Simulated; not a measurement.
# WO: magnetic order and moments, part 2 of 3

This session on WO sets out to find which magnetic order is lowest.

DFT PBE+U, scalar-relativistic, plane waves, PAW.

### 3 Relaxing from the start: ferromagnetic

Input file input.yaml:

```yaml
crystal:
  lattice:
    - [3.3228092143, 0.0, 0.0]
    - [-1.6614046072, 2.8776371915, 0.0]
    - [0.0, 0.0, 5.6859631443]
  atoms:
    - { symbol: W, position: [0.0, 0.0, 0.0], spin: 1.0 }
    - { symbol: W, position: [0.0, 0.0, 0.5], spin: 1.0 }
    - { symbol: O, position: [0.3333333333, 0.6666666667, 0.25] }
    - { symbol: O, position: [0.6666666667, 0.3333333333, 0.75] }
basis:
  ecutwfc: 420
kpoints:
  mp_grid: { grid: [12, 12, 8] }
hamiltonian:
  xc: pbe
  hubbard: { sites: [{ species: W, l: d, u_eff: 6.2 }] }
scf:
  occupations: { method: gaussian, width: 0.1 }
output:
  forces: true
  stress: true
  eigenvalues: true
  populations: true
magnetization:
  spin_polarized: true
relax:
  adjacent_minimum: "off"
  f_tol: 0.01
  max_steps: 60
  cell: { stress_tol: 0.05 }
```

The run is started by

```sh
> dft run input.yaml --threads 1 --pin off --max-ram 2560MiB --backend cpu --events-out ev --progress --plain --runs-dir out
```

What it wrote:

```text
Warning: RAYON_NUM_THREADS=1 ignored (pool sized by the plan → 1); use --threads N
W: projections on atomic orbitals take those of the free atom [Kr 4d10 4f14] 5s2 5p6 5d4 6s2, of charge +0.00 (hamiltonian.pseudopotentials.projection_atoms); the dataset's partial waves leave at most 6.5e-5 of an orbital's norm unspanned inside its sphere
O: projections on atomic orbitals take those of the free atom [He] 2s2 2p4, of charge +0.00 (hamiltonian.pseudopotentials.projection_atoms); the dataset's partial waves leave at most 1.9e-8 of an orbital's norm unspanned inside its sphere
Engine: dft, x86_64-unknown-linux-gnu
Pseudopotentials: kind: paw
Pseudopotential: W, paw, valence charge 14, recommended cutoff 420 eV (normal), W.paw
Pseudopotential: O, paw, valence charge 6, recommended cutoff 420 eV (normal), O.paw
Functional definition: PBE
  parameter kappa = 0.804
  parameter beta = 0.06672455060314922
  exchange = pbe_x(kappa = kappa, mu = beta*pi^2/3)
  correlation = pbe_c(beta = beta)
Crystal: 4 atoms, lattice volume = 54.368 Å³
Basis set: ecut = 420 eV, 1075 PW (Γ), exchange–correlation on 48×48×80 points (8 copies of the dense FFT grid, shifted against one another)
Bands: 26, of which v1, the nominal top of the filled ones, is band 20 counted from 1 (19 counted from 0)
Symmetry: 24 space group operations
Space group: P63/mmc (ITA 194), of the structure as read, at distance tolerance 3.8e-5 Å
Magnetic group: BNS 194.263 (UNI 1493), of the structure as read, at distance tolerance 3.8e-5 Å
k-points: 95 of 1152
Non-local potential: W, projectors of the file, l = 0: 3, l = 1: 2, l = 2: 2, l = 3: 1
Non-local potential: O, projectors of the file, l = 0: 2, l = 1: 2, l = 2: 1
PAW form: soft (Blöchl's): semilocal exchange-correlation on the pseudo side does not see the compensation charge
PAW one-centre angular grid: W, 590 points (default); XC on 64 Gauss nodes
PAW one-centre angular grid: O, 110 points (default); XC on 64 Gauss nodes
Initial density: superposition of atomic densities (chi_scale 0.1, normalization cell, long waves kept (reshape's long-wave potential 0.00 eV rms))
Starting moments: Σ|m| = 2 μB on 2 of 4 sites
Initial wavefunctions: pseudopotential atomic-orbital guess
Functional: x = pbe(κ = 0.804, μ = 0.2195149727645171), c = pbe(β = 0.06672455060314922)
iter 1 solved again at ethr=1.10e-3 eV; its pass at ethr=3.10e-3 eV (dr2=4.41e-1 eV) is discarded
SCF iter   1: F=—  HF=-21882.941068 eV  |F-HF|=—  |Δ(HF+E_count)|=         —  Δρ=3.59e-2 (↑3.59e-2 ↓3.06e-2)  dr2=4.43e-1  dr2_m=2.77e-1  M=3.439 μB ∫|m|=3.443 μB  β_m=1.00  ethr=1.10e-3  ⟨swp⟩=1.0  Hψ=25792  notcnv=0
preconditioner: auto → Kerker (q_TF=auto, 2.592 Å⁻¹)  [metal: Δε(μ)=0.006 eV  Ē_g=8.753 eV  σ=0.100 eV  W_gap=0.03  n_scr=22 (ndim 8)  ℏωp=24.7 eV  f_vac=0.000  D(μ)=4.76/eV (n_scr^D=66)]
spin=Collinear: Kerker preconditioning applied to the charge; magnetization (m = ρ↑ − ρ↓) channel mixes plain (no charge-response kernel on spin).
SCF iter   2: F=—  HF=-21884.487565 eV  |F-HF|=—  |Δ(HF+E_count)|=    1.55e0  Δρ=3.31e-2 (↑3.31e-2 ↓2.15e-2)  dr2=3.27e-1  dr2_m=1.81e-1  M=4.501 μB ∫|m|=4.509 μB  β_m=1.00  ethr=1.10e-3  ⟨swp⟩=2.2  Hψ=7628  notcnv=0
SCF iter   3: F=—  HF=-21886.026529 eV  |F-HF|=—  |Δ(HF+E_count)|=    1.54e0  Δρ=2.32e-2 (↑2.32e-2 ↓1.64e-2)  dr2=2.88e-1  dr2_m=6.64e-2  M=5.181 μB ∫|m|=5.188 μB  β_m=1.00  ethr=8.17e-4  ⟨swp⟩=2.0  Hψ=7459  notcnv=0  defer=146
SCF iter   4: F=—  HF=-21887.088330 eV  |F-HF|=—  |Δ(HF+E_count)|=    1.06e0  Δρ=1.67e-2 (↑1.67e-2 ↓1.08e-2)  dr2=1.78e-1  dr2_m=1.33e-2  M=5.374 μB ∫|m|=5.384 μB  β_m=1.00  ethr=7.19e-4  ⟨swp⟩=2.5  Hψ=7220  notcnv=0  defer=156
SCF iter   5: F=—  HF=-21887.779217 eV  |F-HF|=—  |Δ(HF+E_count)|=   6.91e-1  Δρ=5.33e-3 (↑5.33e-3 ↓5.32e-3)  dr2=2.39e-2  dr2_m=4.92e-3  M=5.456 μB ∫|m|=5.468 μB  β_m=1.00  ethr=4.46e-4  ⟨swp⟩=2.7  Hψ=10040  notcnv=0  defer=185
SCF iter   6: F=—  HF=-21888.258311 eV  |F-HF|=—  |Δ(HF+E_count)|=   4.79e-1  Δρ=6.16e-3 (↑6.16e-3 ↓4.41e-3)  dr2=3.66e-2  dr2_m=1.09e-3  M=5.438 μB ∫|m|=5.450 μB  β_m=1.00  ethr=5.97e-5  ⟨swp⟩=2.4  Hψ=9087  notcnv=0  defer=186
SCF iter   7: F=—  HF=-21888.532527 eV  |F-HF|=—  |Δ(HF+E_count)|=   2.74e-1  Δρ=3.62e-3 (↑3.62e-3 ↓3.06e-3)  dr2=1.47e-2  dr2_m=6.01e-4  M=5.372 μB ∫|m|=5.383 μB  β_m=0.30  ethr=5.97e-5  ⟨swp⟩=2.1  Hψ=7667  notcnv=0  defer=186
SCF iter   8: F=—  HF=-21888.691479 eV  |F-HF|=—  |Δ(HF+E_count)|=   1.59e-1  Δρ=2.79e-3 (↑2.79e-3 ↓2.56e-3)  dr2=4.59e-3  dr2_m=1.77e-3  M=5.279 μB ∫|m|=5.289 μB  β_m=0.30  ethr=3.67e-5  ⟨swp⟩=2.1  Hψ=8152  notcnv=0  defer=185
SCF iter   9: F=—  HF=-21888.789194 eV  |F-HF|=—  |Δ(HF+E_count)|=   9.77e-2  Δρ=3.01e-3 (↑3.01e-3 ↓2.79e-3)  dr2=1.95e-3  dr2_m=3.61e-3  M=5.176 μB ∫|m|=5.186 μB  β_m=0.30  ethr=1.15e-5  ⟨swp⟩=1.6  Hψ=6333  notcnv=0  defer=182
SCF iter  10: F=—  HF=-21888.856306 eV  |F-HF|=—  |Δ(HF+E_count)|=   6.71e-2  Δρ=3.25e-3 (↑3.00e-3 ↓3.25e-3)  dr2=2.72e-4  dr2_m=4.70e-3  M=5.094 μB ∫|m|=5.104 μB  β_m=0.30  ethr=4.87e-6  ⟨swp⟩=2.1  Hψ=7209  notcnv=0  defer=208
SCF iter  11: F=—  HF=-21888.904229 eV  |F-HF|=—  |Δ(HF+E_count)|=   4.79e-2  Δρ=3.10e-3 (↑2.90e-3 ↓3.10e-3)  dr2=2.13e-4  dr2_m=4.35e-3  M=5.043 μB ∫|m|=5.052 μB  β_m=0.30  ethr=6.80e-7  ⟨swp⟩=3.0  Hψ=9653  notcnv=0  defer=220
SCF iter  12: F=—  HF=-21888.937189 eV  |F-HF|=—  |Δ(HF+E_count)|=   3.30e-2  Δρ=2.87e-3 (↑2.70e-3 ↓2.87e-3)  dr2=9.74e-5  dr2_m=3.84e-3  M=5.001 μB ∫|m|=5.009 μB  β_m=0.30  ethr=5.32e-7  ⟨swp⟩=2.7  Hψ=9170  notcnv=0  defer=226
SCF iter  13: F=—  HF=-21888.960403 eV  |F-HF|=—  |Δ(HF+E_count)|=   2.32e-2  Δρ=2.59e-3 (↑2.53e-3 ↓2.59e-3)  dr2=5.65e-5  dr2_m=3.25e-3  M=4.966 μB ∫|m|=4.974 μB  β_m=0.30  ethr=2.44e-7  ⟨swp⟩=2.6  Hψ=9195  notcnv=0  defer=226
SCF iter  14: F=—  HF=-21888.976664 eV  |F-HF|=—  |Δ(HF+E_count)|=   1.63e-2  Δρ=2.29e-3 (↑2.27e-3 ↓2.29e-3)  dr2=7.76e-5  dr2_m=2.56e-3  M=4.944 μB ∫|m|=4.951 μB  β_m=0.30  ethr=1.41e-7  ⟨swp⟩=2.6  Hψ=9244  notcnv=0  defer=233
SCF iter  15: F=—  HF=-21888.987773 eV  |F-HF|=—  |Δ(HF+E_count)|=   1.11e-2  Δρ=2.03e-3 (↑2.02e-3 ↓2.03e-3)  dr2=2.45e-4  dr2_m=1.93e-3  M=4.928 μB ∫|m|=4.935 μB  β_m=0.30  ethr=1.41e-7  ⟨swp⟩=2.6  Hψ=8820  notcnv=0  defer=235
Mixer restart at iter 15: flushing history
spin-set hold released at iteration 15 (site moments' squared step at or under half its running peak, from the soft ceiling on): the magnetisation degrees of freedom join the quasi-Newton model from the next iteration; the mixer history was flushed
SCF iter  16: F=—  HF=-21888.995265 eV  |F-HF|=—  |Δ(HF+E_count)|=   7.49e-3  Δρ=1.87e-3 (↑1.75e-3 ↓1.87e-3)  dr2=2.46e-4  dr2_m=1.51e-3  M=4.912 μB ∫|m|=4.919 μB  β_m=0.43  ethr=1.41e-7  ⟨swp⟩=2.6  Hψ=8925  notcnv=0  defer=232
SCF iter  17: F=—  HF=-21889.010537 eV  |F-HF|=—  |Δ(HF+E_count)|=   1.53e-2  Δρ=9.50e-4 (↑8.51e-4 ↓9.50e-4)  dr2=1.55e-4  dr2_m=3.18e-4  M=4.861 μB ∫|m|=4.866 μB  β_m=0.77  ethr=1.41e-7  ⟨swp⟩=3.2  Hψ=10566  notcnv=0  defer=232
Mixer restart at iter 17: flushing history
SCF iter  18: F=—  HF=-21882.657229 eV  |F-HF|=—  |Δ(HF+E_count)|=         —  Δρ=1.65e-2 (↑1.65e-2 ↓1.32e-2)  dr2=1.16e-1  dr2_m=6.24e-2  M=5.389 μB ∫|m|=5.407 μB  β_m=1.00  ethr=1.41e-7  ⟨swp⟩=5.2  Hψ=18081  notcnv=1  defer=244
Mixer restart at iter 18: flushing history
SCF iter  19: F=—  HF=-21888.885973 eV  |F-HF|=—  |Δ(HF+E_count)|=    6.23e0  Δρ=1.53e-2 (↑1.53e-2 ↓1.12e-2)  dr2=2.82e-1  dr2_m=8.18e-3  M=5.266 μB ∫|m|=5.277 μB  β_m=0.77  ethr=1.25e-4  ⟨swp⟩=2.0  Hψ=9894  notcnv=0  defer=257
SCF iter  20: F=—  HF=-21888.947735 eV  |F-HF|=—  |Δ(HF+E_count)|=   6.18e-2  Δρ=1.01e-2 (↑8.56e-3 ↓1.01e-2)  dr2=1.09e-1  dr2_m=6.67e-3  M=5.039 μB ∫|m|=5.050 μB  β_m=0.70  ethr=1.25e-4  ⟨swp⟩=2.1  Hψ=9562  notcnv=0  defer=247
SCF iter  21: F=—  HF=-21888.961474 eV  |F-HF|=—  |Δ(HF+E_count)|=   1.37e-2  Δρ=4.33e-3 (↑4.33e-3 ↓4.04e-3)  dr2=7.77e-3  dr2_m=5.32e-3  M=4.979 μB ∫|m|=4.987 μB  β_m=0.34  ethr=1.25e-4  ⟨swp⟩=2.1  Hψ=8543  notcnv=0  defer=234
SCF iter  22: F=—  HF=-21889.001217 eV  |F-HF|=—  |Δ(HF+E_count)|=   3.97e-2  Δρ=2.27e-3 (↑1.88e-3 ↓2.27e-3)  dr2=9.93e-4  dr2_m=1.50e-3  M=4.895 μB ∫|m|=4.901 μB  β_m=0.66  ethr=1.94e-5  ⟨swp⟩=2.1  Hψ=7222  notcnv=0  defer=234
SCF iter  23: F=—  HF=-21889.012303 eV  |F-HF|=—  |Δ(HF+E_count)|=   1.11e-2  Δρ=8.06e-4 (↑8.06e-4 ↓5.60e-4)  dr2=1.01e-4  dr2_m=2.12e-4  M=4.842 μB ∫|m|=4.846 μB  β_m=0.83  ethr=2.48e-6  ⟨swp⟩=2.4  Hψ=9717  notcnv=0  defer=231
SCF iter  24: F=—  HF=-21889.012331 eV  |F-HF|=—  |Δ(HF+E_count)|=   2.77e-5  Δρ=3.18e-4 (↑2.99e-4 ↓3.18e-4)  dr2=2.35e-5  dr2_m=3.33e-5  M=4.850 μB ∫|m|=4.854 μB  β_m=0.87  ethr=2.53e-7  ⟨swp⟩=2.4  Hψ=8678  notcnv=0  defer=231
SCF iter  25: F=—  HF=-21889.012537 eV  |F-HF|=—  |Δ(HF+E_count)|=   2.06e-4  Δρ=8.12e-5 (↑8.12e-5 ↓3.58e-5)  dr2=3.99e-6  dr2_m=8.90e-7  M=4.846 μB ∫|m|=4.850 μB  β_m=0.94  ethr=5.87e-8  ⟨swp⟩=2.6  Hψ=8400  notcnv=0  defer=231
SCF iter  26: F=—  HF=-21889.012551 eV  |F-HF|=—  |Δ(HF+E_count)|=         —  Δρ=5.01e-5 (↑5.01e-5 ↓3.55e-5)  dr2=1.13e-6  dr2_m=5.94e-7  M=4.845 μB ∫|m|=4.849 μB  β_m=1.00  ethr=9.99e-9  ⟨swp⟩=2.2  Hψ=7785  notcnv=0  defer=231
Mixer restart at iter 26: flushing history
SCF iter  27: F=—  HF=-21885.383920 eV  |F-HF|=—  |Δ(HF+E_count)|=         —  Δρ=5.00e-2 (↑5.00e-2 ↓3.00e-2)  dr2=9.75e-1  dr2_m=4.09e-1  M=6.355 μB ∫|m|=6.390 μB  ethr=1.25e-4  ⟨swp⟩=3.1  Hψ=12398  notcnv=0  defer=247
Mixer restart at iter 27: flushing history
SCF iter  28: F=—  HF=-21889.012547 eV  |F-HF|=—  |Δ(HF+E_count)|=         —  Δρ=3.58e-5 (↑3.58e-5 ↓2.83e-5)  dr2=6.76e-7  dr2_m=3.25e-7  M=4.845 μB ∫|m|=4.849 μB  β_m=0.94  ethr=2.82e-9  ⟨swp⟩=4.5  Hψ=16348  notcnv=0  defer=122
SCF iter  29: F=—  HF=-21889.012549 eV  |F-HF|=—  |Δ(HF+E_count)|=   1.59e-6  Δρ=1.94e-5 (↑1.94e-5 ↓1.45e-5)  dr2=1.92e-7  dr2_m=9.77e-8  M=4.845 μB ∫|m|=4.849 μB  β_m=0.97  ethr=1.69e-9  ⟨swp⟩=2.6  Hψ=9824  notcnv=0  defer=122
SCF iter  30: F=-21889.012549 eV  HF=-21889.012549 eV  |F-HF|=5.03e-9  |Δ(HF+E_count)|=   5.99e-7  Δρ=9.12e-6 (↑9.12e-6 ↓2.59e-6)  dr2=5.18e-8  dr2_m=6.97e-9  M=4.845 μB ∫|m|=4.850 μB  ethr=2.50e-10  ⟨swp⟩=4.7  Hψ=20863  notcnv=0
SCF 1 converged in 30 iterations: F = -21889.012549 eV  dr2 = 5.18e-8
relax step   1: F+E_penalty+E_count = -21889.01254938 eV  Δ(F+E_penalty+E_count) = +0.000e0 eV  max|allowed force component| = 7.864e-17 eV/Å  Δτ_max = 0.0000 Å  P = -0.018 GPa  Ω = 54.368 Å³  (30 SCF iters, dr2 threshold 1.00e-7 eV, accepted)
Initial density: handed on by an earlier stage of this run
Starting moments: Σ|m| = 2 μB on 2 of 4 sites; this step starts from the density that it was given
Initial wavefunctions: pseudopotential atomic-orbital guess (no wavefunctions were taken with the density)
iter 1 solved again at ethr=2.75e-9 eV; its pass at ethr=3.10e-3 eV (dr2=1.10e-6 eV) is discarded
SCF iter   1: F=—  HF=-21889.012550 eV  |F-HF|=—  |Δ(HF+E_count)|=         —  Δρ=8.86e-6 (↑8.86e-6 ↓2.56e-6)  dr2=4.84e-8  dr2_m=6.65e-9  M=4.845 μB ∫|m|=4.850 μB  β_m=0.30  ethr=2.75e-9  ⟨swp⟩=4.4  Hψ=36590  notcnv=0
preconditioner: auto → Kerker (q_TF=auto, 2.592 Å⁻¹)  [metal: Δε(μ)=0.015 eV  Ē_g=10.643 eV  σ=0.100 eV  W_gap=0.08  n_scr=22 (ndim 8)  ℏωp=24.7 eV  f_vac=0.000  D(μ)=0.66/eV (n_scr^D=2)]
spin=Collinear: Kerker preconditioning applied to the charge; magnetization (m = ρ↑ − ρ↓) channel mixes plain (no charge-response kernel on spin).
SCF iter   2: F=—  HF=-21889.012549 eV  |F-HF|=—  |Δ(HF+E_count)|=   2.45e-7  Δρ=6.55e-6 (↑6.55e-6 ↓1.04e-6)  dr2=2.02e-8  dr2_m=5.18e-9  M=4.845 μB ∫|m|=4.850 μB  β_m=0.65  ethr=1.21e-10  ⟨swp⟩=2.3  Hψ=6460  notcnv=0
SCF iter   3: F=—  HF=-21889.012549 eV  |F-HF|=—  |Δ(HF+E_count)|=   4.07e-8  Δρ=3.77e-6 (↑3.77e-6 ↓7.68e-7)  dr2=7.92e-9  dr2_m=1.40e-9  M=4.845 μB ∫|m|=4.850 μB  β_m=0.82  ethr=5.05e-11  ⟨swp⟩=2.0  Hψ=7481  notcnv=0
SCF iter   4: F=—  HF=-21889.012549 eV  |F-HF|=—  |Δ(HF+E_count)|=   2.33e-8  Δρ=7.13e-7 (↑7.13e-7 ↓4.60e-7)  dr2=6.98e-11  dr2_m=1.51e-10  M=4.845 μB ∫|m|=4.850 μB  β_m=0.91  ethr=1.98e-11  ⟨swp⟩=2.4  Hψ=8999  notcnv=0
SCF iter   5: F=-21889.012549 eV  HF=-21889.012549 eV  |F-HF|=1.09e-11  |Δ(HF+E_count)|=  2.22e-10  Δρ=1.32e-7 (↑6.97e-8 ↓1.32e-7)  dr2=1.17e-11  dr2_m=1.51e-12  M=4.845 μB ∫|m|=4.850 μB  ethr=1.00e-12  ⟨swp⟩=5.0  Hψ=16576  notcnv=0
SCF 2 converged in 5 iterations: F = -21889.012549 eV  dr2 = 1.17e-11
relax step   2: F+E_penalty+E_count = -21889.01254945 eV  Δ(F+E_penalty+E_count) = -7.937e-8 eV  max|allowed force component| = 1.087e-16 eV/Å  Δτ_max = 0.0000 Å  P = -0.018 GPa  Ω = 54.368 Å³  stress off target by 3.00e-2 GPa  SCF on the basis re-selected at this cell (its energy is not comparable with the rows above)  (5 SCF iters)
basis re-selected at this cell: Δ(F+E_penalty+E_count) = -7.937e-8 eV, ΔP = +0.000 GPa vs the last step (what re-selecting the basis moved, of the pressure what is left beyond the Pulay correction that the steps carried, after the strain that the cell walked since its last selection, with what the two solves' SCF thresholds leave and, on support functions, any second-order correction that the steps lacked; it is no measure of the basis error at this ecutwfc). This SCF's stress stands 3.00e-2 GPa from its target on what of the cell is left free (relax.cell.stress_tol is 5.00e-2 GPa) and its largest allowed force component is 1.09e-16 eV/Å (relax.f_tol is 1.00e-2 eV/Å): within both
SCF converged after 5 iterations
Magnetization: 4.8452 μB (22.4226 up, 17.5774 down)
Absolute magnetization: 4.8497 μB (∫|ρ↑−ρ↓|, with the PAW one-centre terms)
Spin contamination: 0.0137 ħ² per cell (⟨S²⟩ above its minimum at these occupations)
Per-site moments (μB) at R_I (Å): [(1.4514687203590273, 0.9849157509859393), (1.4514687203590257, 0.9849157509859391), (0.11600692073521564, 0.9849157509859393), (0.11600692073521576, 0.9849157509859391)]
Free energy (F): -21889.012549 eV
Harris-Foulkes:  -21889.012549 eV  (|F-HF|=1.09e-11)
Internal energy: -21889.009262 eV  (E = F + TS)
E sigma→0 (E₀):  -21889.010906 eV
Entropy (-TS):   -0.003287 eV (-0.822 meV/atom)
Fermi energy:    16.625545 eV
--- Per-component energies (eV) ---
  E_band       = -304.566166
  E_kinetic    = 1248.091376
  E_local      = -2134.432874  (includes V_loc(G=0)·N_el)
  E_nonlocal   = 104.536742
  E_hartree    = 738.039623
  E_xc         = -676.291151
  E_vxc        = -659.071027  (∫ρ·V_xc dr)
  E_hubbard    = 5.765872  (on-site DFT+U / exact-exchange correction)
  E_vhub       = -16.023122  (the Hubbard potential's part of the band-sum identity)
  E_paw        = -17442.884898  (= ΣΔE_a)
  E_vpaw       = -323.751215  (= ΣTr[D̂ρ^β])
  E_aug_tail   = 0.004663  (compensation charges beyond the density's cutoff)
  E_ewald      = -3731.838614
  E_smearing   = -0.003287  (= −TS)
  E_closure    = -0.000000  (closes the sum)
  Σ components = -21889.012549   (vs F -21889.012549, Δ=0.00e0)
--- Forces (eV/Å), atoms counted from 1 ---
  atom   1  W      0.00000000    -0.00000000    -0.00000000
  atom   2  W      0.00000000     0.00000000    -0.00000000
  atom   3  O     -0.00000000     0.00000000     0.00000000
  atom   4  O      0.00000000     0.00000000    -0.00000000
  max |Σ_I F_I| component: 9.25e-18 eV/Å
--- Stress (GPa, compression-positive) ---
       -0.030013      -0.000000       0.000000
        0.000000      -0.030013       0.000000
        0.000000       0.000000       0.006344
  P = ⅓ Tr σ = -0.0179 GPa (-0.179 kbar)
--- Band table (eV; the first three rows and the last of 190) ---
  k-point 0 ↑: bands = ["-59.2512", "-59.2375", "-23.7013", "-23.7013", "-23.6501", "-23.6396", "-23.6396", "-23.0065", "-4.3563", "-3.4732", "6.2530", "8.7856", "9.2389", "9.2389", "11.3495", "11.5348", "11.5348", "11.6183", "11.6183", "11.7787", "11.7787", "12.9496", "15.6838", "18.7081", "18.7194", "18.7194"]
  k-point 1 ↑: bands = ["-59.2473", "-59.2356", "-23.6990", "-23.6990", "-23.6419", "-23.6419", "-23.6298", "-23.0345", "-4.3240", "-3.5090", "6.3416", "8.7853", "9.2855", "9.2855", "11.1372", "11.1658", "11.1658", "11.8166", "11.8166", "11.9189", "11.9189", "13.3604", "15.3447", "18.4235", "18.6950", "18.6950"]
  k-point 2 ↑: bands = ["-59.2385", "-59.2312", "-23.6923", "-23.6923", "-23.6486", "-23.6486", "-23.5694", "-23.1130", "-4.2319", "-3.6097", "6.6148", "8.6379", "9.4239", "9.4239", "10.7365", "10.7365", "11.0454", "11.9205", "11.9205", "12.1429", "12.1429", "14.1837", "14.5017", "17.7732", "18.6634", "18.6634"]
  k-point 94 ↓: bands = ["-58.3157", "-58.3157", "-22.4498", "-22.4498", "-22.4437", "-22.4437", "-22.3987", "-22.3987", "-3.1879", "-3.1879", "9.7201", "9.7201", "9.9233", "9.9233", "10.4138", "10.4138", "15.6684", "15.6684", "18.9432", "18.9432", "19.4156", "19.4156", "19.5399", "19.5399", "21.6596", "21.6596"]
Occupation matrices written to <dir>
--- Relaxed structure (1 steps of the walk, 1 accepted, 1 SCFs on fresh bases) ---
  F+E_penalty+E_count = -21889.01254945 eV   max|allowed force component| = 1.087e-16 eV/Å   (the final SCF, on the basis selected at the relaxed cell)
  cell:  # Å, volume = 54.3683 Å³
    - [3.3228092142926036, 2.8867586108887424e-11, 0.0]
    - [-1.6614046071713016, 2.8776371914919716, 0.0]
    - [0.0, 0.0, 5.6859631443]
  atoms:
    - { symbol: W, position: [0.0, 0.0, 0.0] }
    - { symbol: W, position: [0.0, 0.0, 0.5] }
    - { symbol: O, position: [0.3333333333333333, 0.6666666666666666, 0.25] }
    - { symbol: O, position: [0.6666666666666665, 0.33333333333333337, 0.75] }
--- Löwdin populations: 4 sites ---
  site symbol       q [e]    m [muB]
     0      W     13.0747     2.3196
     1      W     13.0747     2.3196
     2      O      6.8280     0.0872
     3      O      6.8280     0.0872
  spilling = 0.004865 (of n_electrons = 40.000000)
```

Wall time 35 s (1 thread of Intel Xeon 6975P-C (Granite Rapids), shared host); peak memory 0.68 GiB.

Relaxation path:

| step | E - E(step 1) (eV/cell) | largest force component (eV/Å) | pressure (GPa) | volume (Å³) |
| --- | --- | --- | --- | --- |
| 1 | 0.0000 | 0.0000 | -0.02 | 54.37 |
| 2 | 0.0000 | 0.0000 | -0.02 | 54.37 |

Step 1 is the start. Step 2 repeats the geometry before it on a plane-wave basis chosen anew for that cell, so its energy need not be comparable with the rows above.

|  | before | after | change |
| --- | --- | --- | --- |
| a (Å) | 3.323 | 3.323 | 0.0 % |
| b (Å) | 3.323 | 3.323 | 0.0 % |
| c (Å) | 5.686 | 5.686 | 0.0 % |
| volume (Å³/atom) | 13.59 | 13.59 | 0.0 % |
| shortest distance (Å) | 2.388 | 2.388 | 0.0 % |
| space group (0.01 Å) | P6_3/mmc | P6_3/mmc | same |

Forces and stress were held to the start's 24 operations: a distortion of lower symmetry was not tested.

This run gives -5472.2527 eV/atom at zero smearing, volume 13.59 Å³/atom and no gap on the mesh. Site moments in spheres: W +1.45 (×2), O +0.12 (×2) μB; cell moment 4.85 μB. The log warns that the count of filled bands differs between k-points.

[end of part 2 of 3]
